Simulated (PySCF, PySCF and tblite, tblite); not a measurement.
# C₄H₈OSe: a path driven as ring inversion, and NMR exchange, part 2 of 3

PySCF and tblite. Atoms count from 0. The steps go on from the part before.

### 13 Shieldings, start: revPBE/pcSseg-1

The job: settings as JSON, then the geometry in Å.

```
{"job": {"kind": "nmr", "xc": "revPBE", "basis": "pcSseg-1", "pop": false}, "charge": 0, "multiplicity": 1}
C      1.001051     0.977387    -0.027413
C      1.526118    -0.436851    -0.226097
Se     0.424858    -1.721195     0.782608
C     -1.241995    -1.014205     0.007166
C     -1.296892     0.497862     0.167777
O     -0.292181     1.178207    -0.545772
H      1.638802     1.683085    -0.568340
H      1.020272     1.231675     1.044365
H      2.547719    -0.525428     0.141498
H      1.483763    -0.721684    -1.278770
H     -1.258965    -1.292559    -1.047968
H     -2.071198    -1.489515     0.529777
H     -2.240858     0.874374    -0.237785
H     -1.241170     0.758373     1.236786
```

The log of the run:

```text
coarse grid: 53008 points
cycle   1  E = -2633.3566632521  dE = -4.365e-01  |g| = 1.017e+00  |ddm| = 3.504e+00
cycle   2  E = -2633.1036709655  dE =  2.530e-01  |g| = 1.395e+00  |ddm| = 2.286e+00
cycle   3  E = -2633.4216238912  dE = -3.180e-01  |g| = 4.181e-01  |ddm| = 2.106e+00
cycle   4  E = -2633.4561660204  dE = -3.454e-02  |g| = 6.634e-02  |ddm| = 4.233e-01
cycle   5  E = -2633.4563621330  dE = -1.961e-04  |g| = 4.116e-02  |ddm| = 6.717e-02
cycle   6  E = -2633.4567540520  dE = -3.919e-04  |g| = 7.001e-03  |ddm| = 4.550e-02
cycle   7  E = -2633.4567687073  dE = -1.466e-05  |g| = 9.749e-04  |ddm| = 9.672e-03
cycle   8  E = -2633.4567689714  dE = -2.641e-07  |g| = 2.333e-04  |ddm| = 1.719e-03
final grid: 112096 points
cycle   9  E = -2633.4568137175  dE = -4.192e-08  |g| = 3.134e-04  |ddm| = 1.985e-03
cycle  10  E = -2633.4568136914  dE =  2.610e-08  |g| = 4.832e-04  |ddm| = 1.213e-03
cycle  11  E = -2633.4568137426  dE = -5.124e-08  |g| = 8.496e-05  |ddm| = 6.521e-04
cycle  12  E = -2633.4568137442  dE = -1.606e-09  |g| = 1.071e-05  |ddm| = 1.114e-04
cycle  13  E = -2633.4568137442  dE = -1.319e-11  |g| = 2.412e-06  |ddm| = 8.015e-06
converged SCF energy = -2633.4568137442

GIAO shielding tensors (ppm)
atom      isotropic    diamagn.    paramagn.     s11        s22        s33       span
  0 C      106.803     243.298    -136.495     85.898     99.144    135.367     49.468
  1 C      150.289     248.316     -98.028    138.922    155.472    156.473     17.551
  2 Se    1476.081    2997.782   -1521.701   1067.986   1598.471   1761.786    693.799
  3 C      150.280     248.316     -98.036    138.855    155.508    156.478     17.623
  4 C      106.788     243.312    -136.524     85.896     99.194    135.275     49.380
  5 O      265.571     394.925    -129.353    203.844    271.900    320.970    117.126
  6 H       27.228      28.383      -1.154     22.509     26.641     32.535     10.026
  7 H       27.814      29.273      -1.459     23.245     27.517     32.680      9.436
  8 H       29.863      29.407       0.456     25.201     27.214     37.175     11.974
  9 H       28.618      29.929      -1.310     23.183     26.989     35.684     12.501
 10 H       28.621      29.930      -1.308     23.196     26.985     35.682     12.487
 11 H       29.863      29.408       0.454     25.199     27.213     37.175     11.975
 12 H       27.228      28.386      -1.157     22.511     26.639     32.535     10.024
 13 H       27.815      29.276      -1.461     23.252     27.515     32.677      9.425
```

It took 29 s on 1 thread of Arm Neoverse V1, shared host; peak memory 0.7 GiB.

This run: HOMO -4.90 eV, LUMO -0.51 eV; dipole 0.35 D.

### 14 Shieldings, saddle of leg 1: revPBE/pcSseg-1

The job: settings as JSON, then the geometry in Å.

```
{"job": {"kind": "nmr", "xc": "revPBE", "basis": "pcSseg-1", "pop": false}, "charge": 0, "multiplicity": 1}
C      0.989245     0.906619     0.052294
C      1.681131    -0.396438    -0.299898
Se     0.406478    -1.914462    -0.237330
C     -1.311644    -0.998909     0.175832
C     -1.327867     0.523297    -0.021950
O     -0.209835     1.071452    -0.670128
H      1.636054     1.744341    -0.230112
H      0.791908     0.966731     1.131873
H      2.497389    -0.615779     0.388250
H      2.057206    -0.359885    -1.322367
H     -2.031846    -1.485878    -0.481800
H     -1.553737    -1.255254     1.208170
H     -2.176262     0.801876    -0.651443
H     -1.448219     1.012290     0.958609
```

The log of the run:

```text
coarse grid: 53008 points
cycle   1  E = -2633.3445944447  dE = -4.549e-01  |g| = 1.016e+00  |ddm| = 3.505e+00
cycle   2  E = -2633.0838287879  dE =  2.608e-01  |g| = 1.410e+00  |ddm| = 2.303e+00
cycle   3  E = -2633.4088317930  dE = -3.250e-01  |g| = 4.281e-01  |ddm| = 2.114e+00
cycle   4  E = -2633.4433615126  dE = -3.453e-02  |g| = 7.711e-02  |ddm| = 4.066e-01
cycle   5  E = -2633.4436304121  dE = -2.689e-04  |g| = 4.932e-02  |ddm| = 8.919e-02
cycle   6  E = -2633.4442294500  dE = -5.990e-04  |g| = 6.905e-03  |ddm| = 5.512e-02
cycle   7  E = -2633.4442428932  dE = -1.344e-05  |g| = 1.398e-03  |ddm| = 9.458e-03
cycle   8  E = -2633.4442432901  dE = -3.969e-07  |g| = 6.858e-04  |ddm| = 2.163e-03
final grid: 112096 points
cycle   9  E = -2633.4442118679  dE =  2.983e-07  |g| = 1.361e-03  |ddm| = 2.777e-03
cycle  10  E = -2633.4442101882  dE =  1.680e-06  |g| = 2.815e-03  |ddm| = 4.173e-03
cycle  11  E = -2633.4442123701  dE = -2.182e-06  |g| = 1.593e-04  |ddm| = 2.823e-03
cycle  12  E = -2633.4442123766  dE = -6.534e-09  |g| = 2.168e-05  |ddm| = 1.861e-04
cycle  13  E = -2633.4442123767  dE = -8.095e-11  |g| = 5.293e-06  |ddm| = 2.078e-05
converged SCF energy = -2633.4442123767

GIAO shielding tensors (ppm)
atom      isotropic    diamagn.    paramagn.     s11        s22        s33       span
  0 C      111.840     244.504    -132.664     84.820     99.327    151.373     66.553
  1 C      154.834     247.280     -92.445    141.509    159.543    163.451     21.942
  2 Se    1661.101    2995.482   -1334.381   1444.075   1551.596   1987.632    543.557
  3 C      160.740     247.855     -87.116    139.215    169.941    173.063     33.848
  4 C      112.841     241.452    -128.611     86.918     92.089    159.517     72.600
  5 O      292.172     395.516    -103.345    216.864    293.281    366.369    149.505
  6 H       27.244      28.425      -1.181     22.583     26.315     32.835     10.252
  7 H       28.616      30.360      -1.744     24.067     27.869     33.913      9.846
  8 H       29.277      29.238       0.039     23.569     27.188     37.072     13.503
  9 H       28.470      29.323      -0.854     22.847     26.629     35.933     13.086
 10 H       29.070      29.354      -0.284     23.322     27.265     36.624     13.302
 11 H       28.947      29.700      -0.753     22.918     27.237     36.687     13.768
 12 H       27.207      28.298      -1.091     22.172     26.779     32.671     10.499
 13 H       27.846      29.267      -1.420     21.895     28.138     33.506     11.612
```

It took 28 s on 1 thread of Arm Neoverse V1, shared host; peak memory 0.76 GiB.

In short: HOMO -4.72 eV, LUMO -0.36 eV; dipole 1.48 D.

### 15 Shieldings, end: revPBE/pcSseg-1

The job: settings as JSON, then the geometry in Å.

```
{"job": {"kind": "nmr", "xc": "revPBE", "basis": "pcSseg-1", "pop": false}, "charge": 0, "multiplicity": 1}
C      1.042315     0.680856    -0.559519
C      1.446101    -0.602255     0.144292
Se     0.036124    -1.966926    -0.114380
C     -1.413943    -0.625217    -0.231624
C     -1.047696     0.588576     0.603389
O     -0.013752     1.383201     0.061460
H      0.785074     0.453718    -1.606693
H      1.881269     1.384139    -0.563612
H      1.590081    -0.441330     1.213647
H      2.361315    -1.003894    -0.288563
H     -1.563865    -0.357533    -1.278491
H     -2.316227    -1.097047     0.155080
H     -1.907190     1.262280     0.679616
H     -0.782796     0.260610     1.621484
```

The log of the run:

```text
coarse grid: 53008 points
cycle   1  E = -2633.3483874050  dE = -4.419e-01  |g| = 1.017e+00  |ddm| = 3.502e+00
cycle   2  E = -2633.1089009157  dE =  2.395e-01  |g| = 1.376e+00  |ddm| = 2.211e+00
cycle   3  E = -2633.4147320809  dE = -3.058e-01  |g| = 4.089e-01  |ddm| = 2.013e+00
cycle   4  E = -2633.4473947061  dE = -3.266e-02  |g| = 6.365e-02  |ddm| = 3.940e-01
cycle   5  E = -2633.4475461790  dE = -1.515e-04  |g| = 4.056e-02  |ddm| = 6.388e-02
cycle   6  E = -2633.4479293902  dE = -3.832e-04  |g| = 6.577e-03  |ddm| = 4.372e-02
cycle   7  E = -2633.4479424536  dE = -1.306e-05  |g| = 9.385e-04  |ddm| = 8.988e-03
cycle   8  E = -2633.4479426818  dE = -2.282e-07  |g| = 3.303e-04  |ddm| = 1.392e-03
final grid: 112096 points
cycle   9  E = -2633.4480111261  dE = -7.446e-08  |g| = 5.333e-04  |ddm| = 2.032e-03
cycle  10  E = -2633.4480110501  dE =  7.599e-08  |g| = 8.106e-04  |ddm| = 1.204e-03
cycle  11  E = -2633.4480111893  dE = -1.392e-07  |g| = 5.624e-05  |ddm| = 6.754e-04
cycle  12  E = -2633.4480111899  dE = -6.044e-10  |g| = 1.736e-05  |ddm| = 6.512e-05
converged SCF energy = -2633.4480111899

GIAO shielding tensors (ppm)
atom      isotropic    diamagn.    paramagn.     s11        s22        s33       span
  0 C      113.376     243.319    -129.943     91.805    105.994    142.330     50.525
  1 C      152.273     248.521     -96.248    135.814    155.056    165.949     30.135
  2 Se    1480.511    2997.146   -1516.635   1259.544   1359.469   1822.522    562.978
  3 C      152.289     248.519     -96.230    135.838    155.077    165.951     30.113
  4 C      113.374     243.361    -129.986     91.806    105.994    142.324     50.517
  5 O      300.132     394.426     -94.294    260.788    283.655    355.953     95.165
  6 H       27.244      29.747      -2.503     23.287     26.166     32.278      8.990
  7 H       27.330      28.204      -0.874     22.448     26.817     32.724     10.276
  8 H       28.203      29.878      -1.675     22.947     26.392     35.271     12.324
  9 H       29.327      29.184       0.143     23.824     27.191     36.965     13.141
 10 H       28.204      29.870      -1.667     22.948     26.392     35.271     12.323
 11 H       29.328      29.201       0.127     23.825     27.191     36.968     13.144
 12 H       27.330      28.232      -0.902     22.448     26.817     32.724     10.276
 13 H       27.245      29.779      -2.533     23.288     26.169     32.279      8.992
```

Run time: 27 s. Hardware: 1 thread of Arm Neoverse V1, shared host; peak memory 0.76 GiB.

This run: HOMO -4.93 eV, LUMO -0.54 eV; dipole 0.23 D.

### 16 Single-point energy, minimum 1: revPBE/pcSseg-1

The job: settings as JSON, then the geometry in Å.

```
{"job": {"kind": "sp", "xc": "revPBE", "basis": "pcSseg-1", "pop": false}, "charge": 0, "multiplicity": 1}
C      0.957810     0.883640     0.053774
C      1.585299    -0.459898    -0.329411
Se     0.175471    -1.693731    -0.953666
C     -1.172417    -0.934762     0.255612
C     -1.371385     0.539864    -0.095764
O     -0.228580     1.134903    -0.663910
H      1.642512     1.695895    -0.206449
H      0.762853     0.931103     1.133810
H      2.107973    -0.917770     0.512321
H      2.274072    -0.352230    -1.166693
H     -2.093702    -1.503167     0.138950
H     -0.796637    -1.068999     1.272652
H     -2.145348     0.649748    -0.857750
H     -1.676121     1.095614     0.807063
```

The log of the run:

```text
coarse grid: 53008 points
cycle   1  E = -2633.3429726335  dE = -4.283e-01  |g| = 1.024e+00  |ddm| = 3.523e+00
cycle   2  E = -2633.0667304896  dE =  2.762e-01  |g| = 1.439e+00  |ddm| = 2.543e+00
cycle   3  E = -2633.4101213649  dE = -3.434e-01  |g| = 4.308e-01  |ddm| = 2.337e+00
cycle   4  E = -2633.4448387559  dE = -3.472e-02  |g| = 8.035e-02  |ddm| = 4.355e-01
cycle   5  E = -2633.4451300310  dE = -2.913e-04  |g| = 5.217e-02  |ddm| = 9.702e-02
cycle   6  E = -2633.4458004120  dE = -6.704e-04  |g| = 7.660e-03  |ddm| = 5.933e-02
cycle   7  E = -2633.4458165999  dE = -1.619e-05  |g| = 1.405e-03  |ddm| = 1.071e-02
cycle   8  E = -2633.4458170676  dE = -4.677e-07  |g| = 4.808e-04  |ddm| = 2.100e-03
final grid: 112096 points
cycle   9  E = -2633.4457510126  dE = -1.703e-08  |g| = 7.501e-04  |ddm| = 2.269e-03
cycle  10  E = -2633.4457508036  dE =  2.090e-07  |g| = 1.235e-03  |ddm| = 1.857e-03
cycle  11  E = -2633.4457511439  dE = -3.402e-07  |g| = 1.256e-04  |ddm| = 1.098e-03
cycle  12  E = -2633.4457511475  dE = -3.667e-09  |g| = 2.508e-05  |ddm| = 1.471e-04
cycle  13  E = -2633.4457511477  dE = -1.646e-10  |g| = 3.531e-06  |ddm| = 3.469e-05
converged SCF energy = -2633.4457511477
```

Wall time 20 s (1 thread of Arm Neoverse V1, shared host); peak memory 0.53 GiB.

In short: HOMO -4.75 eV, LUMO -0.46 eV; dipole 1.87 D.

Single-point energy, saddle of leg 2: revPBE/pcSseg-1:

The job: settings as JSON, then the geometry in Å.

```
{"job": {"kind": "sp", "xc": "revPBE", "basis": "pcSseg-1", "pop": false}, "charge": 0, "multiplicity": 1}
C      0.995804     0.792438     0.241772
C      1.564159    -0.427682    -0.467421
Se     0.207614    -1.871249    -0.565452
C     -1.186845    -0.854015     0.381609
C     -1.355381     0.535732    -0.207163
O     -0.164875     1.292951    -0.373622
H      1.720782     1.609454     0.170364
H      0.828074     0.582410     1.306884
H      2.437441    -0.813203     0.059261
H      1.833180    -0.176993    -1.493806
H     -2.112934    -1.417391     0.270131
H     -0.919596    -0.823350     1.439402
H     -1.809644     0.460661    -1.201722
H     -2.037779     1.110236     0.439762
```

The log of the run:

```text
coarse grid: 53008 points
cycle   1  E = -2633.3466761303  dE = -4.459e-01  |g| = 1.021e+00  |ddm| = 3.513e+00
cycle   2  E = -2633.0993653263  dE =  2.473e-01  |g| = 1.392e+00  |ddm| = 2.284e+00
cycle   3  E = -2633.4148948290  dE = -3.155e-01  |g| = 4.120e-01  |ddm| = 2.074e+00
cycle   4  E = -2633.4472453922  dE = -3.235e-02  |g| = 7.091e-02  |ddm| = 3.932e-01
cycle   5  E = -2633.4474677489  dE = -2.224e-04  |g| = 4.442e-02  |ddm| = 7.605e-02
cycle   6  E = -2633.4479423831  dE = -4.746e-04  |g| = 6.746e-03  |ddm| = 4.879e-02
cycle   7  E = -2633.4479556838  dE = -1.330e-05  |g| = 1.135e-03  |ddm| = 9.288e-03
cycle   8  E = -2633.4479559863  dE = -3.024e-07  |g| = 4.270e-04  |ddm| = 1.686e-03
final grid: 112096 points
cycle   9  E = -2633.4479261058  dE = -1.159e-08  |g| = 6.879e-04  |ddm| = 2.302e-03
cycle  10  E = -2633.4479259024  dE =  2.034e-07  |g| = 1.171e-03  |ddm| = 1.757e-03
cycle  11  E = -2633.4479262134  dE = -3.110e-07  |g| = 1.297e-04  |ddm| = 1.086e-03
cycle  12  E = -2633.4479262179  dE = -4.475e-09  |g| = 1.839e-05  |ddm| = 1.480e-04
cycle  13  E = -2633.4479262180  dE = -8.549e-11  |g| = 3.408e-06  |ddm| = 2.346e-05
converged SCF energy = -2633.4479262180
```

Wall time 20 s (1 thread of Arm Neoverse V1, shared host); peak memory 0.53 GiB.

This run: HOMO -4.88 eV, LUMO -0.47 eV; dipole 1.25 D.

Single-point energy, minimum 2: revPBE/pcSseg-1:

The job: settings as JSON, then the geometry in Å.

```
{"job": {"kind": "sp", "xc": "revPBE", "basis": "pcSseg-1", "pop": false}, "charge": 0, "multiplicity": 1}
C      1.057150     0.768029     0.362120
C      1.412053    -0.372796    -0.574627
Se     0.277045    -1.941005    -0.162205
C     -1.237038    -0.834184     0.469769
C     -1.235217     0.492757    -0.267793
O     -0.194007     1.370438     0.105890
H      1.784554     1.579058     0.254982
H      1.100980     0.408303     1.402766
H      2.446463    -0.680497    -0.427205
H      1.261042    -0.092787    -1.618120
H     -2.149016    -1.389614     0.255056
H     -1.143673    -0.691226     1.547220
H     -1.202817     0.303333    -1.352836
H     -2.156267     1.042521    -0.049145
```

The log of the run:

```text
coarse grid: 53008 points
cycle   1  E = -2633.3484492344  dE = -4.418e-01  |g| = 1.017e+00  |ddm| = 3.502e+00
cycle   2  E = -2633.1091381941  dE =  2.393e-01  |g| = 1.375e+00  |ddm| = 2.211e+00
cycle   3  E = -2633.4147559661  dE = -3.056e-01  |g| = 4.088e-01  |ddm| = 2.013e+00
cycle   4  E = -2633.4474177559  dE = -3.266e-02  |g| = 6.362e-02  |ddm| = 3.940e-01
cycle   5  E = -2633.4475691308  dE = -1.514e-04  |g| = 4.053e-02  |ddm| = 6.383e-02
cycle   6  E = -2633.4479517979  dE = -3.827e-04  |g| = 6.577e-03  |ddm| = 4.369e-02
cycle   7  E = -2633.4479648638  dE = -1.307e-05  |g| = 9.383e-04  |ddm| = 8.990e-03
cycle   8  E = -2633.4479650920  dE = -2.283e-07  |g| = 3.304e-04  |ddm| = 1.392e-03
final grid: 112096 points
cycle   9  E = -2633.4479995954  dE = -5.671e-08  |g| = 5.465e-04  |ddm| = 2.365e-03
cycle  10  E = -2633.4479995020  dE =  9.331e-08  |g| = 8.956e-04  |ddm| = 1.197e-03
cycle  11  E = -2633.4479996564  dE = -1.544e-07  |g| = 9.370e-05  |ddm| = 6.942e-04
cycle  12  E = -2633.4479996581  dE = -1.713e-09  |g| = 1.154e-05  |ddm| = 9.731e-05
cycle  13  E = -2633.4479996581  dE = -2.092e-11  |g| = 3.279e-06  |ddm| = 1.464e-05
converged SCF energy = -2633.4479996581
```

Wall time 20 s (1 thread of Arm Neoverse V1, shared host); peak memory 0.53 GiB.

In short: HOMO -4.93 eV, LUMO -0.54 eV; dipole 0.23 D.

[end of part 2 of 3]
